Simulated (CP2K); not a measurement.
# C2H6AlBrO (SMILES C[O][Al]([CH3])[Br]): GFN2-xTB

What is the energy change on altering one bond length of C2H6AlBrO at GFN2-xTB? 

The results are computed with CP2K 2026.2.

3 further runs of the same task are left out: 1 that didn't finish, 2 set aside as unsound or not needed.

## (1) The system as given

The species is C2H6AlBrO (11 atoms), meant as a singlet with charge 0. SMILES: `C[O][Al]([CH3])[Br]`. The shape comes from a force field and isn't a relaxed structure. This is one conformer, not always the lowest.

Bond lengths: C1–O2 1.371 Å, O2–Al3 1.870 Å, Al3–C4 1.987 Å, Al3–Br5 2.360 Å, C1–H6 1.088 Å, C1–H7 1.085 Å, C1–H8 1.170 Å, C4–H9 1.050 Å, C4–H10 1.092 Å, C4–H11 1.183 Å. Some angles: C1–O2–Al3 110.1°, O2–Al3–C4 119.1°, O2–Al3–Br5 120.4°, C4–Al3–Br5 120.4°, O2–C1–H6 111.7°, O2–C1–H7 113.3°, O2–C1–H8 107.3°, Al3–C4–H9 111.3°, Al3–C4–H10 108.2°, Al3–C4–H11 105.0°.

## (2) Energy and gradient at GFN2-xTB

Contents of gas.inp:

```
&GLOBAL
    PROJECT gas
    RUN_TYPE ENERGY_FORCE
    PRINT_LEVEL MEDIUM
&END GLOBAL

&FORCE_EVAL
    METHOD Quickstep
    &DFT
        &QS
            METHOD XTB
            EPS_DEFAULT 1.0E-10
            &XTB
                GFN_TYPE TBLITE
                &TBLITE
                    METHOD GFN2
                &END TBLITE
                CHECK_ATOMIC_CHARGES F
            &END XTB
        &END QS
        &POISSON
            PERIODIC NONE
            POISSON_SOLVER ANALYTIC
        &END POISSON
        &SCF
            SCF_GUESS ATOMIC
            EPS_SCF 1.0E-06
            MAX_SCF 150
            ADDED_MOS 4
            &DIAGONALIZATION
                ALGORITHM STANDARD
            &END DIAGONALIZATION
            &MIXING
                METHOD DIRECT_P_MIXING
                ALPHA 0.4
            &END MIXING
            &SMEAR ON
                METHOD FERMI_DIRAC
                ELECTRONIC_TEMPERATURE [K] 300
            &END SMEAR
        &END SCF
        &PRINT
            &MOMENTS
                PERIODIC F
                REFERENCE COM
                MAX_MOMENT 1
            &END MOMENTS
            &MO ON
                ENERGIES T
                OCCUPATION_NUMBERS T
                NDIGITS 6
                &EACH
                    QS_SCF 0
                &END EACH
                ADD_LAST NUMERIC
            &END MO
            &HIRSHFELD OFF
            &END HIRSHFELD
        &END PRINT
    &END DFT
    &SUBSYS
        &CELL
            ABC 12.9 14.5 15.7
            PERIODIC NONE
        &END CELL
        &COORD
            C     -0.606600     0.167200     1.889100
            O      0.606600     0.461600     1.323400
            Al     0.422800     0.661200    -0.527000
            C      0.666000    -0.924600    -1.699200
            Br     0.042500     2.792800    -1.465900
            H     -0.543200     0.113800     2.973700
            H     -1.058000    -0.734900     1.489600
            H     -1.311600     1.080400     1.693400
            H      1.592800    -1.387900    -1.526500
            H      0.462500    -0.622800    -2.728700
            H     -0.208600    -1.663800    -1.401300
        &END COORD
        &TOPOLOGY
            &CENTER_COORDINATES
            &END CENTER_COORDINATES
        &END TOPOLOGY
    &END SUBSYS
    &PRINT
        &FORCES ON
        &END FORCES
    &END PRINT
&END FORCE_EVAL
```

Launch:

```console
$ OMP_NUM_THREADS=1 cp2k.psmp -i gas.inp -o gas.out
```

What it wrote (excerpt; [...] marks lines left out):

```text
CP2K| version string:                                       CP2K version 2026.2
[...]
 GLOBAL| Method name                                                        CP2K
[...]
 GLOBAL| Run type                                                   ENERGY_FORCE
[...]
                             - Atoms:                                         11
[...]
                             - Spherical basis functions:                     36
[...]
 Number of electrons:                                                         30
[...]
  *** SCF run converged in    23 steps ***
[...]
  Fermi energy:                                                -0.30359648507113
[...]
 TB_DIPOLE| Moment [Debye]         -0.69113542      -2.57873796      -1.01064731
 TB_DIPOLE| Derivative [a.u.]       0.00000000       0.00000000       0.00000000
[...]
 ENERGY| Total FORCE_EVAL ( QS ) energy [hartree]            -16.625652591584405
 FORCES| Atomic forces [hartree/bohr]
 FORCES|   Atom     x               y               z               |f|
 FORCES|      1 -3.84357028E-02  3.62158990E-02  8.81878752E-03   5.35412514E-02
 FORCES|      2  1.59860231E-02  5.71468302E-03 -5.94047460E-02   6.17829619E-02
 FORCES|      3  1.44441171E-02  1.56684443E-02  3.17768686E-02   3.82609729E-02
 FORCES|      4 -5.96551944E-02 -2.50618317E-04  1.21142543E-02   6.08733125E-02
 FORCES|      5  2.31251341E-03 -2.03818219E-02  1.09770861E-02   2.32650554E-02
 FORCES|      6  5.48740460E-03 -4.56685028E-03  3.81024421E-03   8.09232301E-03
 FORCES|      7 -4.68373893E-03 -3.66574039E-03  4.48003493E-05   5.94786265E-03
 FORCES|      8  7.56487379E-03 -2.79982056E-02  5.42174098E-03   2.95046116E-02
 FORCES|      9  1.84255341E-02 -1.34882374E-02 -2.44162260E-03   2.29650686E-02
 FORCES|     10  7.01088343E-03 -6.09337137E-03 -2.73503471E-04   9.29281794E-03
 FORCES|     11  3.15432865E-02  1.88458189E-02 -1.08439100E-02   3.83110192E-02
 FORCES| Sum    -1.31838984E-16 -1.31838984E-16  1.80411242E-16
 FORCES| Total atomic force                                       2.59444120E-16
[...]
```

It took 0.93 s on 1 thread of Intel Xeon 6975P-C (Granite Rapids), shared host; peak memory 0.19 GiB.

## (3) The distorted shape

Contents of run.inp:

```
&GLOBAL
 PROJECT_NAME run
 RUN_TYPE ENERGY_FORCE
 PRINT_LEVEL MEDIUM
&END GLOBAL

&FORCE_EVAL
 METHOD Quickstep
 &DFT
  # Quickstep
  &QS
   METHOD XTB
   EPS_DEFAULT 1.0E-10
   &XTB
    GFN_TYPE TBLITE
    &TBLITE
     METHOD GFN2
    &END TBLITE
    CHECK_ATOMIC_CHARGES F
   &END XTB
  &END QS
  # cluster boundary conditions
  &POISSON
   PERIODIC NONE
   POISSON_SOLVER ANALYTIC
  &END POISSON
  # self-consistent field
  &SCF
   SCF_GUESS ATOMIC
   EPS_SCF 1.0E-06
   MAX_SCF 150
   ADDED_MOS 4
   &DIAGONALIZATION
    ALGORITHM STANDARD
   &END DIAGONALIZATION
   &MIXING
    METHOD DIRECT_P_MIXING
    ALPHA 0.4
   &END MIXING
   &SMEAR ON
    METHOD FERMI_DIRAC
    ELECTRONIC_TEMPERATURE [K] 300
   &END SMEAR
  &END SCF
  # extra output
  &PRINT
   &MOMENTS
    PERIODIC F
    REFERENCE COM
    MAX_MOMENT 1
   &END MOMENTS
   &MO ON
    ENERGIES T
    OCCUPATION_NUMBERS T
    NDIGITS 6
    &EACH
     QS_SCF 0
    &END EACH
    ADD_LAST NUMERIC
   &END MO
   &HIRSHFELD OFF
   &END HIRSHFELD
  &END PRINT
 &END DFT
 # structure
 &SUBSYS
  &CELL
   ABC 13.6 14.5 16
   PERIODIC NONE
  &END CELL
  &COORD
   C     -1.334557    -0.009449     2.228537
   O      0.606600     0.461600     1.323400
   Al     0.422800     0.661200    -0.527000
   C      0.666000    -0.924600    -1.699200
   Br     0.042500     2.792800    -1.465900
   H     -1.271157    -0.062849     3.313137
   H     -1.785957    -0.911549     1.829037
   H     -2.039557     0.903751     2.032837
   H      1.592800    -1.387900    -1.526500
   H      0.462500    -0.622800    -2.728700
   H     -0.208600    -1.663800    -1.401300
  &END COORD
  &TOPOLOGY
   &CENTER_COORDINATES
   &END CENTER_COORDINATES
  &END TOPOLOGY
 &END SUBSYS
 # extra output
 &PRINT
  &FORCES ON
  &END FORCES
 &END PRINT
&END FORCE_EVAL
```

Launch:

```console
$ OMP_NUM_THREADS=1 cp2k.psmp -i run.inp > run.out 2>&1
```

What it wrote (excerpt; [...] marks lines left out):

```text
CP2K| version string:                                       CP2K version 2026.2
[...]
 GLOBAL| Method name                                                        CP2K
[...]
 GLOBAL| Run type                                                   ENERGY_FORCE
[...]
                             - Atoms:                                         11
[...]
                             - Spherical basis functions:                     36
[...]
 Number of electrons:                                                         30
[...]
  *** SCF run converged in    27 steps ***
[...]
  Fermi energy:                                                -0.37870378814427
[...]
 TB_DIPOLE| Moment [Debye]         -2.63325170      -3.01177411       0.79684984
 TB_DIPOLE| Derivative [a.u.]       0.00000000       0.00000000       0.00000000
[...]
 ENERGY| Total FORCE_EVAL ( QS ) energy [hartree]            -16.511684423667145
 FORCES| Atomic forces [hartree/bohr]
 FORCES|   Atom     x               y               z               |f|
 FORCES|      1  4.76884744E-04  4.50673119E-02 -1.69528446E-02   4.81527669E-02
 FORCES|      2 -7.66110909E-02 -9.27538975E-03 -2.46007468E-02   8.09968447E-02
 FORCES|      3  3.50155221E-03  8.75181619E-03  5.73638128E-02   5.81331418E-02
 FORCES|      4 -5.81136324E-02  1.39393028E-04  8.46644297E-03   5.87272880E-02
 FORCES|      5  2.84324107E-03 -1.89785630E-02  8.79873701E-03   2.11113156E-02
 FORCES|      6  2.06290476E-02 -6.36460859E-04 -7.36236159E-03   2.19127144E-02
 FORCES|      7  1.56647718E-02  3.26324459E-03 -7.74402439E-03   1.77764944E-02
 FORCES|      8  3.40371795E-02 -2.83073855E-02 -3.75163342E-03   4.44287341E-02
 FORCES|      9  1.84557362E-02 -1.35479355E-02 -2.59172632E-03   2.30407856E-02
 FORCES|     10  7.32177254E-03 -7.15245973E-03 -1.80520973E-03   1.03934987E-02
 FORCES|     11  3.17945377E-02  2.06764287E-02 -9.82044592E-03   3.91771424E-02
 FORCES| Sum     6.24500451E-17  1.45716772E-16  2.79290480E-16
 FORCES| Total atomic force                                       3.21148809E-16
[...]
```

Run time: 1 s. Hardware: 1 thread of Intel Xeon 6975P-C (Granite Rapids), shared host; peak memory 0.19 GiB.

## (4) Outcome

Level: GFN2-xTB.

| quantity | value |
| --- | --- |
| first shape: total energy | -16.62565 Eh |
| first shape: dipole moment (from atomic charges alone) | 2.85 D |
| first shape: HOMO energy | -11.25 eV |
| first shape: LUMO energy | -7.37 eV |
| first shape: HOMO–LUMO gap | 3.89 eV |
| first shape: largest force on an atom | 3.177 eV/Å |
| distorted shape: total energy | -16.51168 Eh |
| distorted shape: dipole moment (from atomic charges alone) | 4.08 D |
| distorted shape: HOMO energy | -10.96 eV |
| distorted shape: LUMO energy | -9.65 eV |
| distorted shape: HOMO–LUMO gap | 1.32 eV |
| distorted shape: largest force on an atom | 4.165 eV/Å |
| energy change with the C1–O2 bond stretched from 1.371 to 2.193 Å | 3.101 eV |

In words: With the C1–O2 bond stretched from 1.371 to 2.193 Å the energy rises by 3.10 eV (72 kcal/mol). The first shape isn't relaxed at this level, so the change isn't measured from a minimum. The largest force (first shape) is 3.18 eV/Å: the shape isn't a stationary point for this species at this level. The dipole (first shape) comes from point charges on the atoms alone, without atomic dipoles, so it is partial. The dipole (distorted shape) comes from point charges on the atoms alone, without atomic dipoles, so it is partial.
